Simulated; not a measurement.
# Monolayer NiSO (1T type, a generated structure): what a tunnelling microscope would see, part 2 of 3

Aim: relax monolayer NiSO (1T type, a generated structure), then simulate its STM images at several biases.

DFT PBE+D3(BJ), scalar-relativistic, plane waves, PAW. Earlier steps stand in the parts before.

### 4 Relaxing the atoms

Input file input.yaml:

```yaml
crystal:
  lattice:
    - [3.068542406, 0.0, 0.0]
    - [-1.534271203, 2.6574356762, 0.0]
    - [0.0, 0.0, 22.1501259605]
  atoms:
    - { symbol: Ni, position: [0.0, 0.0, 0.5077603808] }
    - { symbol: O, position: [0.3333333333, 0.6666666667, 0.5485352987] }
    - { symbol: S, position: [0.6666666667, 0.3333333333, 0.4514647013] }
basis:
  ecutwfc: 420.0
  fft_grid_basis: typed
kpoints:
  mp_grid: { grid: [12, 12, 1] }
hamiltonian:
  xc: pbe
  dispersion: d3bj
  pseudopotentials: { kind: paw }
scf:
  occupations: { method: gaussian, width: 0.05 }
output:
  forces: true
  eigenvalues: true
efield:
  axis: 3
  dipole_correction: true
  ramp_width: 0.04
relax:
  adjacent_minimum: "off"
  f_tol: 0.04
  max_steps: 40
```

On the command line:

```bash
> dft run input.yaml --threads 1 --pin off --max-ram 2211MiB --backend cpu --events-out ev --progress --plain --runs-dir out
```

The log of the run:

```text
Warning: RAYON_NUM_THREADS=1 ignored (pool sized by the plan → 1); use --threads N
Engine: dft, aarch64-unknown-linux-gnu
Pseudopotentials: kind: paw
Pseudopotential: Ni, paw, valence charge 18, recommended cutoff 420 eV (normal), Ni.paw
Pseudopotential: O, paw, valence charge 6, recommended cutoff 420 eV (normal), O.paw
Pseudopotential: S, paw, valence charge 6, recommended cutoff 420 eV (normal), S.paw
Functional definition: PBE
  parameter kappa = 0.804
  parameter beta = 0.06672455060314922
  exchange = pbe_x(kappa = kappa, mu = beta*pi^2/3)
  correlation = pbe_c(beta = beta)
Crystal: 3 atoms, lattice volume = 180.622 Å³
Basis set: ecut = 420 eV, 3543 PW (Γ), exchange–correlation on 48×48×300 points (8 copies of the dense FFT grid, shifted against one another)
Bands: 19, of which v1, the nominal top of the filled ones, is band 15 counted from 1 (14 counted from 0)
Symmetry: 6 space group operations
Space group: P3m1 (ITA 156), of the structure as read, at distance tolerance 5.7e-5 Å
k-points: 19 of 144 (time reversal used)
Non-local potential: Ni, projectors of the file, l = 0: 3, l = 1: 2, l = 2: 3, l = 3: 1
Non-local potential: O, projectors of the file, l = 0: 2, l = 1: 2, l = 2: 1
Non-local potential: S, projectors of the file, l = 0: 2, l = 1: 2, l = 2: 2
PAW form: soft (Blöchl's): semilocal exchange-correlation on the pseudo side does not see the compensation charge
PAW one-centre angular grid: Ni, 590 points (default); XC on 64 Gauss nodes
PAW one-centre angular grid: O, 110 points (default); XC on 64 Gauss nodes
PAW one-centre angular grid: S, 110 points (default); XC on 64 Gauss nodes
Initial density: superposition of atomic densities (neutral atoms: chi_scale 0, normalization atom), corrected by the library's trained network
Initial wavefunctions: pseudopotential atomic-orbital guess
Functional: x = pbe(κ = 0.804, μ = 0.2195149727645171), c = pbe(β = 0.06672455060314922)
SCF iter   1: F=—  HF=-7308.216055 eV  |F-HF|=—  |Δ(HF+E_count)|=         —  Δρ=5.37e-3  dr2=9.16e-2  ethr=1.77e-3  p=-0.089 e·Å  D=-8.91e-2 V/Å  ΔV_dip=1.97 eV  dr2_dipole=5.48e-3  V_vac-E_F(+/−)=7.71/5.74 eV  ⟨swp⟩=9.3  Hψ=2437  notcnv=0
efield: sawtooth ramp at fractional position 0.9800 (placed from the atoms, in the widest stretch of the axis that holds none; the zero of the levels goes with the place), width 0.0400; the density the first Hamiltonian is built on has a dipole p = -0.089 e·Å; the dipole correction subtracts the counter field D = -8.91e-2 V/Å, which shifts the + side's vacuum level by +1.97 eV against the − side's; the planar-averaged density in the ramp window peaks in size at 1.2e-5 e/Å³
preconditioner: auto → none  [insulator: Δε(μ)=0.346 eV  Ē_g=9.388 eV  σ=0.050 eV  W_gap=1.00  n_scr=14 (ndim 8)  ℏωp=13.0 eV  f_vac=0.758  D(μ)=0.00/eV (n_scr^D=0)  ε∞_Penn≈2.9]
SCF iter   2: F=—  HF=-7308.432970 eV  |F-HF|=—  |Δ(HF+E_count)|=   2.17e-1  Δρ=2.10e-2  dr2=2.72e0  ethr=3.05e-4  p=-0.037 e·Å  D=-3.67e-2 V/Å  ΔV_dip=0.81 eV  dr2_dipole=3.74e-1  V_vac-E_F(+/−)=7.28/6.47 eV  ⟨swp⟩=4.0  Hψ=909  notcnv=0  recentre
SCF iter   3: F=—  HF=-7308.209946 eV  |F-HF|=—  |Δ(HF+E_count)|=   2.23e-1  Δρ=3.30e-3  dr2=1.98e-2  ethr=3.05e-4  p=-0.092 e·Å  D=-9.19e-2 V/Å  ΔV_dip=2.04 eV  dr2_dipole=4.45e-4  V_vac-E_F(+/−)=7.71/5.67 eV  ⟨swp⟩=3.9  Hψ=997  notcnv=0
SCF iter   4: F=—  HF=-7308.210840 eV  |F-HF|=—  |Δ(HF+E_count)|=   8.94e-4  Δρ=4.94e-3  dr2=3.47e-2  ethr=6.61e-5  p=-0.099 e·Å  D=-9.88e-2 V/Å  ΔV_dip=2.19 eV  dr2_dipole=3.14e-5  V_vac-E_F(+/−)=7.78/5.59 eV  ⟨swp⟩=2.4  Hψ=628  notcnv=0
SCF iter   5: F=—  HF=-7308.208429 eV  |F-HF|=—  |Δ(HF+E_count)|=   2.41e-3  Δρ=8.70e-4  dr2=3.41e-3  ethr=6.61e-5  p=-0.107 e·Å  D=-1.07e-1 V/Å  ΔV_dip=2.38 eV  dr2_dipole=2.89e-4  V_vac-E_F(+/−)=7.79/5.41 eV  ⟨swp⟩=2.4  Hψ=527  notcnv=0
SCF iter   6: F=—  HF=-7308.208399 eV  |F-HF|=—  |Δ(HF+E_count)|=   3.00e-5  Δρ=2.24e-4  dr2=7.49e-5  ethr=1.14e-5  p=-0.108 e·Å  D=-1.08e-1 V/Å  ΔV_dip=2.39 eV  dr2_dipole=1.06e-6  V_vac-E_F(+/−)=7.79/5.40 eV  ⟨swp⟩=1.8  Hψ=435  notcnv=0
SCF iter   7: F=—  HF=-7308.208544 eV  |F-HF|=—  |Δ(HF+E_count)|=   1.46e-4  Δρ=7.29e-5  dr2=8.94e-6  ethr=1.33e-7  p=-0.110 e·Å  D=-1.10e-1 V/Å  ΔV_dip=2.43 eV  dr2_dipole=1.88e-6  V_vac-E_F(+/−)=7.81/5.38 eV  ⟨swp⟩=11.7  Hψ=2203  notcnv=0
SCF iter   8: F=-7308.208572 eV  HF=-7308.208575 eV  |F-HF|=3.91e-6  |Δ(HF+E_count)|=   3.10e-5  Δρ=2.53e-5  dr2=4.05e-6  ethr=2.98e-8  p=-0.110 e·Å  D=-1.11e-1 V/Å  ΔV_dip=2.45 eV  dr2_dipole=7.87e-7  V_vac-E_F(+/−)=7.82/5.37 eV  ⟨swp⟩=7.3  Hψ=1833  notcnv=0
SCF 1 converged in 8 iterations: F = -7308.208572 eV  dr2 = 4.05e-6
relax step   1: F+E_penalty+E_count = -7308.20857157 eV  Δ(F+E_penalty+E_count) = +0.000e0 eV  max|allowed force component| = 2.445e-3 eV/Å  Δτ_max = 0.0000 Å  (8 SCF iters, dr2 threshold 4.00e-5 eV, accepted)
Initial density: handed on by an earlier stage of this run
Initial wavefunctions: those handed on with the density
iter 1 solved again at ethr=1.34e-8 eV; its pass at ethr=3.10e-3 eV (dr2=4.01e-6 eV) is discarded
SCF iter   1: F=—  HF=-7308.208582 eV  |F-HF|=—  |Δ(HF+E_count)|=         —  Δρ=2.53e-5  dr2=4.01e-6  ethr=1.34e-8  p=-0.110 e·Å  D=-1.11e-1 V/Å  ΔV_dip=2.45 eV  dr2_dipole=7.77e-7  V_vac-E_F(+/−)=7.82/5.37 eV  ⟨swp⟩=1.0  Hψ=1178  notcnv=0
efield: sawtooth ramp at fractional position 0.9800 (handed on by an earlier solve), width 0.0400; the density the first Hamiltonian is built on has a dipole p = -0.110 e·Å; the dipole correction subtracts the counter field D = -1.11e-1 V/Å, which shifts the + side's vacuum level by +2.45 eV against the − side's; the planar-averaged density in the ramp window peaks in size at 1.2e-5 e/Å³
preconditioner: auto → none  [insulator: Δε(μ)=0.373 eV  Ē_g=9.427 eV  σ=0.050 eV  W_gap=1.00  n_scr=14 (ndim 8)  ℏωp=13.0 eV  f_vac=0.759  D(μ)=0.00/eV (n_scr^D=0)  ε∞_Penn≈2.9]
SCF iter   2: F=—  HF=-7308.208588 eV  |F-HF|=—  |Δ(HF+E_count)|=   6.70e-6  Δρ=1.63e-4  dr2=1.72e-4  ethr=1.34e-8  p=-0.111 e·Å  D=-1.11e-1 V/Å  ΔV_dip=2.46 eV  dr2_dipole=2.26e-5  V_vac-E_F(+/−)=7.82/5.36 eV  ⟨swp⟩=2.5  Hψ=574  notcnv=0
SCF iter   3: F=—  HF=-7308.208576 eV  |F-HF|=—  |Δ(HF+E_count)|=   1.25e-5  Δρ=1.04e-5  dr2=2.33e-7  ethr=1.34e-8  p=-0.111 e·Å  D=-1.11e-1 V/Å  ΔV_dip=2.45 eV  dr2_dipole=3.01e-8  V_vac-E_F(+/−)=7.82/5.37 eV  ⟨swp⟩=2.1  Hψ=571  notcnv=0
SCF iter   4: F=—  HF=-7308.208576 eV  |F-HF|=—  |Δ(HF+E_count)|=   3.18e-7  Δρ=3.86e-5  dr2=2.18e-6  ethr=3.33e-10  p=-0.111 e·Å  D=-1.11e-1 V/Å  ΔV_dip=2.45 eV  dr2_dipole=1.21e-11  V_vac-E_F(+/−)=7.82/5.37 eV  ⟨swp⟩=8.9  Hψ=2007  notcnv=0
SCF iter   5: F=-7308.208576 eV  HF=-7308.208576 eV  |F-HF|=3.90e-9  |Δ(HF+E_count)|=   1.66e-7  Δρ=3.09e-6  dr2=1.26e-8  ethr=3.33e-10  p=-0.111 e·Å  D=-1.11e-1 V/Å  ΔV_dip=2.45 eV  dr2_dipole=2.49e-10  V_vac-E_F(+/−)=7.82/5.37 eV  ⟨swp⟩=4.9  Hψ=1808  notcnv=0
SCF 2 converged in 5 iterations: F = -7308.208576 eV  dr2 = 1.26e-8
relax step   2: F+E_penalty+E_count = -7308.20857585 eV  Δ(F+E_penalty+E_count) = -4.284e-6 eV  max|allowed force component| = 2.193e-3 eV/Å  Δτ_max = 0.0000 Å  (5 SCF iters, accepted)
SCF converged after 5 iterations
Free energy (F): -7308.208576 eV
Harris-Foulkes:  -7308.208576 eV  (|F-HF|=3.90e-9)
Internal energy: -7308.208576 eV  (E = F + TS)
E sigma→0 (E₀):  -7308.208576 eV
Fermi energy:    -3.283484 eV
Dipole field:    D = -0.110809 V/Å  (p = -0.110607 e·Å, saw-weighted, corrected)
Work function:   Φ+ = 7.8213 eV   Φ− = 5.3669 eV
Levels:          The Fermi level and band energies are counted from a zero that moves with the ramp; work functions are not
--- Per-component energies (eV) ---
  E_band       = -808.165591
  E_kinetic    = 558.518604
  E_local      = -32782.922328  (includes V_loc(G=0)·N_el)
  E_nonlocal   = 706.503767
  E_hartree    = 15776.209576
  E_xc         = -254.698576
  E_vxc        = -289.602146  (∫ρ·V_xc dr)
  E_paw        = -2381.120206  (= ΣΔE_a)
  E_vpaw       = -553.452682  (= ΣTr[D̂ρ^β])
  E_aug_tail   = 0.002942  (compensation charges beyond the density's cutoff)
  E_efield     = 0.006128  (sawtooth field / dipole correction)
  E_vefield    = 0.355107  (∫n·V_field dr)
  E_ewald      = 11069.811254
  E_disp       = -0.519738  (pairwise vdW)
  E_smearing   = -0.000000  (= −TS)
  E_closure    = 0.000000  (closes the sum)
  Σ components = -7308.208576   (vs F -7308.208576, Δ=0.00e0)
--- Forces (eV/Å), atoms counted from 1 ---
  atom   1  Ni    -0.00000000     0.00000000     0.00217690
  atom   2  O     -0.00000000     0.00000000    -0.00191835
  atom   3  S     -0.00000000     0.00000000    -0.00030711
  max |Σ_I F_I| component: 4.86e-5 eV/Å
--- Band table (eV; the first three rows and the last of 19) ---
  k-point 0: bands = ["-107.3558", "-67.7463", "-67.7463", "-67.6751", "-21.1289", "-17.6220", "-8.6190", "-7.9738", "-7.9738", "-5.6337", "-5.6337", "-5.1525", "-3.7764", "-3.6536", "-3.6536", "-1.0365", "-1.0365", "1.4757", "2.6115"]
  k-point 1: bands = ["-107.3557", "-67.7473", "-67.7465", "-67.6750", "-21.0764", "-17.5554", "-8.6112", "-7.9644", "-7.9316", "-5.7674", "-5.7120", "-5.0987", "-4.0461", "-3.6632", "-3.5627", "-1.4216", "-1.1233", "1.6310", "2.7729"]
  k-point 2: bands = ["-107.3555", "-67.7503", "-67.7473", "-67.6746", "-20.9327", "-17.3576", "-8.6257", "-7.8821", "-7.8161", "-6.2697", "-5.8911", "-5.0873", "-4.3247", "-3.7516", "-3.4955", "-2.2091", "-1.3022", "2.0726", "3.2333"]
  k-point 18: bands = ["-107.3546", "-67.7577", "-67.7574", "-67.6728", "-20.2763", "-15.7860", "-9.1815", "-8.8591", "-7.9208", "-6.7326", "-6.3559", "-6.2196", "-5.0070", "-4.7186", "-4.1798", "-3.1032", "-1.5731", "4.5732", "5.2711"]
--- Relaxed structure (2 steps of the walk, 2 accepted, 0 SCFs on fresh bases) ---
  F+E_penalty+E_count = -7308.20857585 eV   max|allowed force component| = 2.193e-3 eV/Å
  atoms:
    - { symbol: Ni, position: [0.0, 0.0, 0.5077603808] }
    - { symbol: O, position: [0.3333333333333333, 0.6666666666666666, 0.5485352986999998] }
    - { symbol: S, position: [0.6666666666666665, 0.3333333333333333, 0.45146470129999994] }
```

Wall time 18 s (1 thread of Arm Neoverse V1, shared host); peak memory 0.39 GiB.

Relaxation path:

| step | E - E(step 1) (eV/cell) | largest force component (eV/Å) |
| --- | --- | --- |
| 1 | 0.0000 | 0.0024 |
| 2 | 0.0000 | 0.0022 |

Step 1 is the start.

From the log: gap on the mesh 0.37 eV (a mesh can miss band crossings, so it may be none); dipole along +c -0.111 e·Å per cell.

### 5 Densities by energy window

The windows are in eV from the zero of bias; a denser mesh resolves them.

input.yaml, as its differences from that of step 4:

```diff
@@ -13,3 +13,3 @@
 kpoints:
-  mp_grid: { grid: [12, 12, 1] }
+  mp_grid: { grid: [33, 33, 1] }
 hamiltonian:
@@ -23,2 +23,16 @@
   eigenvalues: true
+  band_densities:
+    - { e_range: [-2.2, -1.4] }
+    - { e_range: [-1.4, -0.8] }
+    - { e_range: [-0.8, -0.45] }
+    - { e_range: [-0.45, 0.0] }
+    - { e_range: [0.0, 0.45] }
+    - { e_range: [0.45, 0.8] }
+    - { e_range: [0.8, 1.4] }
+    - { e_range: [1.4, 2.0] }
+  band_residual_tolerance: 1.0e-05
+  write_potential: true
+  elf: true
+  write_density: true
+  volumetric_format: npy
 efield:
@@ -27,5 +41,7 @@
   ramp_width: 0.04
-relax:
-  adjacent_minimum: "off"
-  f_tol: 0.04
-  max_steps: 40
+checkpoint:
+  read: start.run
+  write: ck
+  compress: false
+  write_wavefunctions: false
+  write_every: 100000
```

On the command line:

```bash
> dft run input.yaml --threads 1 --pin off --max-ram 2211MiB --backend cpu --events-out ev --progress --plain --runs-dir out
```

The log of the run:

```text
Warning: RAYON_NUM_THREADS=1 ignored (pool sized by the plan → 1); use --threads N
[... 10 set-up lines as earlier in the session ...]
Crystal: 3 atoms, lattice volume = 180.622 Å³
Basis set: ecut = 420 eV, 3543 PW (Γ), exchange–correlation on 48×48×300 points (8 copies of the dense FFT grid, shifted against one another)
Bands: 19, of which v1, the nominal top of the filled ones, is band 15 counted from 1 (14 counted from 0)
[... 2 set-up lines as earlier in the session ...]
k-points: 108 of 1089 (time reversal used)
[... 7 set-up lines as earlier in the session ...]
Initial density: read from a saved state, or passed on in memory by an earlier SCF of this step, an earlier step, the calling program or the single point that the run made first
[... 2 set-up lines as earlier in the session ...]
iter 1 solved again at ethr=6.55e-7 eV; its pass at ethr=3.10e-3 eV (dr2=1.97e-4 eV) is discarded
SCF iter   1: F=—  HF=-7308.208526 eV  |F-HF|=—  |Δ(HF+E_count)|=         —  Δρ=1.38e-5  dr2=2.89e-7  ethr=6.55e-7  p=-0.111 e·Å  D=-1.11e-1 V/Å  ΔV_dip=2.45 eV  dr2_dipole=1.67e-8  V_vac-E_F(+/−)=7.81/5.36 eV  ⟨swp⟩=3.7  Hψ=20396  notcnv=0
efield: sawtooth ramp at fractional position 0.9800 (handed on by an earlier solve), width 0.0400; the density the first Hamiltonian is built on has a dipole p = -0.111 e·Å; the dipole correction subtracts the counter field D = -1.11e-1 V/Å, which shifts the + side's vacuum level by +2.45 eV against the − side's; the planar-averaged density in the ramp window peaks in size at 1.2e-5 e/Å³
eigensolver tolerance schedule: the retry pair's looser diagonalisation over-reported the residual by 680.34 of it (diagonalisation noise at 0.17 of the residual, at the tolerance the schedule requests for it); recorded, not acted on — ethr = c·dr2/N_el stays at c = 1.0e-1
preconditioner: auto → none  [insulator: Δε(μ)=0.358 eV  Ē_g=9.431 eV  σ=0.050 eV  W_gap=1.00  n_scr=14 (ndim 8)  ℏωp=13.0 eV  f_vac=0.759  D(μ)=0.00/eV (n_scr^D=0)  ε∞_Penn≈2.9]
SCF iter   2: F=—  HF=-7308.208539 eV  |F-HF|=—  |Δ(HF+E_count)|=   1.22e-5  Δρ=5.45e-5  dr2=7.81e-6  ethr=9.62e-10  p=-0.111 e·Å  D=-1.11e-1 V/Å  ΔV_dip=2.46 eV  dr2_dipole=5.92e-7  V_vac-E_F(+/−)=7.81/5.36 eV  ⟨swp⟩=3.1  Hψ=4757  notcnv=0
SCF iter   3: F=—  HF=-7308.208538 eV  |F-HF|=—  |Δ(HF+E_count)|=   5.91e-7  Δρ=8.57e-6  dr2=3.28e-7  ethr=9.62e-10  p=-0.111 e·Å  D=-1.11e-1 V/Å  ΔV_dip=2.45 eV  dr2_dipole=4.27e-8  V_vac-E_F(+/−)=7.81/5.36 eV  ⟨swp⟩=2.0  Hψ=3254  notcnv=0
SCF iter   4: F=-7308.208538 eV  HF=-7308.208538 eV  |F-HF|=6.67e-8  |Δ(HF+E_count)|=   1.97e-8  Δρ=5.85e-6  dr2=7.07e-8  ethr=3.33e-10  p=-0.111 e·Å  D=-1.11e-1 V/Å  ΔV_dip=2.45 eV  dr2_dipole=3.42e-9  V_vac-E_F(+/−)=7.81/5.36 eV  ⟨swp⟩=17.6  Hψ=20026  notcnv=0
SCF 1 converged in 4 iterations: F = -7308.208538 eV  dr2 = 7.07e-8
NSCF: frozen V_eff on 97 k-points
efield: sawtooth ramp at fractional position 0.9800 (kept from the solve that this one continues, or follows in the run), width 0.0400; the density the first Hamiltonian is built on has a dipole p = -0.111 e·Å; the dipole correction subtracts the counter field D = -1.11e-1 V/Å, which shifts the + side's vacuum level by +2.45 eV against the − side's; the planar-averaged density in the ramp window peaks in size at 1.2e-5 e/Å³
WARN: The output density's exchange-correlation potential varies sharply where the density is thin. Do not read a vacuum level from v_tot or v_xc, or from such a field of the output density. On a cell that repeats whose density bears no net charge and no dipole along the vacuum's axis use v_es (v_loc + v_h of the components); under efield.dipole_correction with no amplitude use v_es + v_field, which holds any external_charges[].barrier, or the levels of the report's work_function block, which leave it out; under a non-zero efield.amplitude the vacuum is tilted and has no level; on a cell that repeats and bears such a dipole with no correction it is tilted too, and efield.dipole_correction with no amplitude gives each side of its ramp a level where efield: is served; in a cell that repeats whose density bears a net charge (total_charge, or a fill off its count) it is curved and has none; of a slab under crystal.periodic whose density bears no net charge use v_es, which has a level on each side, short of where the two are joined; of another it falls or rises all the way out and has none; of a slab beside external_charges read slab_vacuum_level instead, which it has where they leave it neutral. The grid or the basis barely resolves most such structure, and the values can differ between equally converged runs; as a rule a tighter scf.convergence.dr2_threshold does not remove it. Where the density itself ripples (under the LDA too) a higher basis.ecutwfc lessens it. The files hold the spikes' plane waves up to the density's cutoff. Files: v_tot_of_output_density and the like, and their columns of v_z.tsv (output.write_potential); v_xc_of_output_density and the like, and their columns of v_comp_z.tsv (output.write_potential_components). Measured: with its Gaussian average of σ = 0.25 Å subtracted twice, the exchange-correlation potential is over 0.1 eV at 18 of the grid points where the equally averaged density (valence and model cores) is under 1e-3 e/Å³, and 0.223 eV at the most among them, at an averaged density of 1.1e-8 e/Å³. See output.write_potential in the manual, Limitations
SCF converged after 4 iterations
Free energy (F): -7308.208538 eV
Harris-Foulkes:  -7308.208538 eV  (|F-HF|=6.67e-8)
Internal energy: -7308.208538 eV  (E = F + TS)
E sigma→0 (E₀):  -7308.208538 eV
Fermi energy:    -3.275294 eV
Dipole field:    D = -0.110729 V/Å  (p = -0.110528 e·Å, saw-weighted, corrected)
Work function:   Φ+ = 7.8123 eV   Φ− = 5.3597 eV
Levels:          The Fermi level and band energies are counted from a zero that moves with the ramp; work functions are not
--- Per-component energies (eV) ---
  E_band       = -808.166617
  E_kinetic    = 558.518814
  E_local      = -32782.904288  (includes V_loc(G=0)·N_el)
  E_nonlocal   = 706.501900
  E_hartree    = 15776.192759
  E_xc         = -254.698939
  E_vxc        = -289.602596  (∫ρ·V_xc dr)
  E_paw        = -2381.119362  (= ΣΔE_a)
  E_vpaw       = -553.452030  (= ΣTr[D̂ρ^β])
  E_aug_tail   = 0.002942  (compensation charges beyond the density's cutoff)
  E_efield     = 0.006119  (sawtooth field / dipole correction)
  E_vefield    = 0.354845  (∫n·V_field dr)
  E_ewald      = 11069.811254
  E_disp       = -0.519738  (pairwise vdW)
  E_smearing   = -0.000000  (= −TS)
  E_closure    = -0.000000  (closes the sum)
  Σ components = -7308.208538   (vs F -7308.208538, Δ=0.00e0)
--- Forces (eV/Å), atoms counted from 1 ---
  atom   1  Ni    -0.00000000     0.00000000     0.00174565
  atom   2  O     -0.00000000     0.00000000    -0.00193662
  atom   3  S     -0.00000000     0.00000000     0.00010680
  max |Σ_I F_I| component: 8.42e-5 eV/Å
--- Band table (eV; the first three rows and the last of 108) ---
  k-point 0: bands = ["-107.3559", "-67.7464", "-67.7464", "-67.6752", "-21.1288", "-17.6221", "-8.6190", "-7.9738", "-7.9738", "-5.6338", "-5.6338", "-5.1526", "-3.7763", "-3.6535", "-3.6535", "-1.0366", "-1.0366", "1.4764", "2.6135"]
  k-point 1: bands = ["-107.3559", "-67.7465", "-67.7464", "-67.6752", "-21.1217", "-17.6133", "-8.6174", "-7.9735", "-7.9681", "-5.6503", "-5.6448", "-5.1435", "-3.8311", "-3.6540", "-3.6263", "-1.0926", "-1.0491", "1.4973", "2.6352"]
  k-point 2: bands = ["-107.3558", "-67.7469", "-67.7465", "-67.6751", "-21.1007", "-17.5869", "-8.6137", "-7.9708", "-7.9513", "-5.7019", "-5.6766", "-5.1200", "-3.9454", "-3.6571", "-3.5878", "-1.2508", "-1.0846", "1.5592", "2.6996"]
  k-point 107: bands = ["-107.3547", "-67.7578", "-67.7575", "-67.6729", "-20.2761", "-15.7861", "-9.1816", "-8.8592", "-7.9207", "-6.7327", "-6.3558", "-6.2196", "-5.0071", "-4.7186", "-4.1798", "-3.1032", "-1.5731", "4.5731", "5.2710"]
--- Band densities, each state counted as filled ---
  window                                       electrons  max residual (eV)  cut levels
  e_range: [-2.2, -1.4]                         3.403122             3.5e-9           0
  e_range: [-1.4, -0.8]                         1.766758             3.6e-9           0
  e_range: [-0.8, -0.45]                        1.026630             3.5e-9           0
  e_range: [-0.45, 0]                           0.929293             3.5e-9           0
  e_range: [0, 0.45]                            0.224059             2.3e-6           0
  e_range: [0.45, 0.8]                          0.672176             3.5e-6           0
  e_range: [0.8, 1.4]                           1.311295             3.0e-6           0
  e_range: [1.4, 2]                             1.612489             4.1e-6           0
```

Wall time 88 s (1 thread of Arm Neoverse V1, shared host); peak memory 0.62 GiB.

This gives gap on the mesh 0.36 eV (a mesh can miss band crossings, so it may be none); dipole along +c -0.111 e·Å per cell.

band_densities.tsv:

```
# window	n_electrons	max_residual_ev	n_cut_levels
# fermi_ev = -3.275294
# range_zeros_ev = -3.275294
# range_zeros_ev: from where a range's energies are measured, in spin up and in spin down where the run solves two channels
e_range_-2.2_-1.4	3.403122	3.545e-9	0
e_range_-1.4_-0.8	1.766758	3.560e-9	0
e_range_-0.8_-0.45	1.026630	3.464e-9	0
e_range_-0.45_0	0.929293	3.520e-9	0
e_range_0_0.45	0.224059	2.303e-6	0
e_range_0.45_0.8	0.672176	3.484e-6	0
e_range_0.8_1.4	1.311295	3.039e-6	0
e_range_1.4_2	1.612489	4.103e-6	0
```

[end of part 2 of 3]
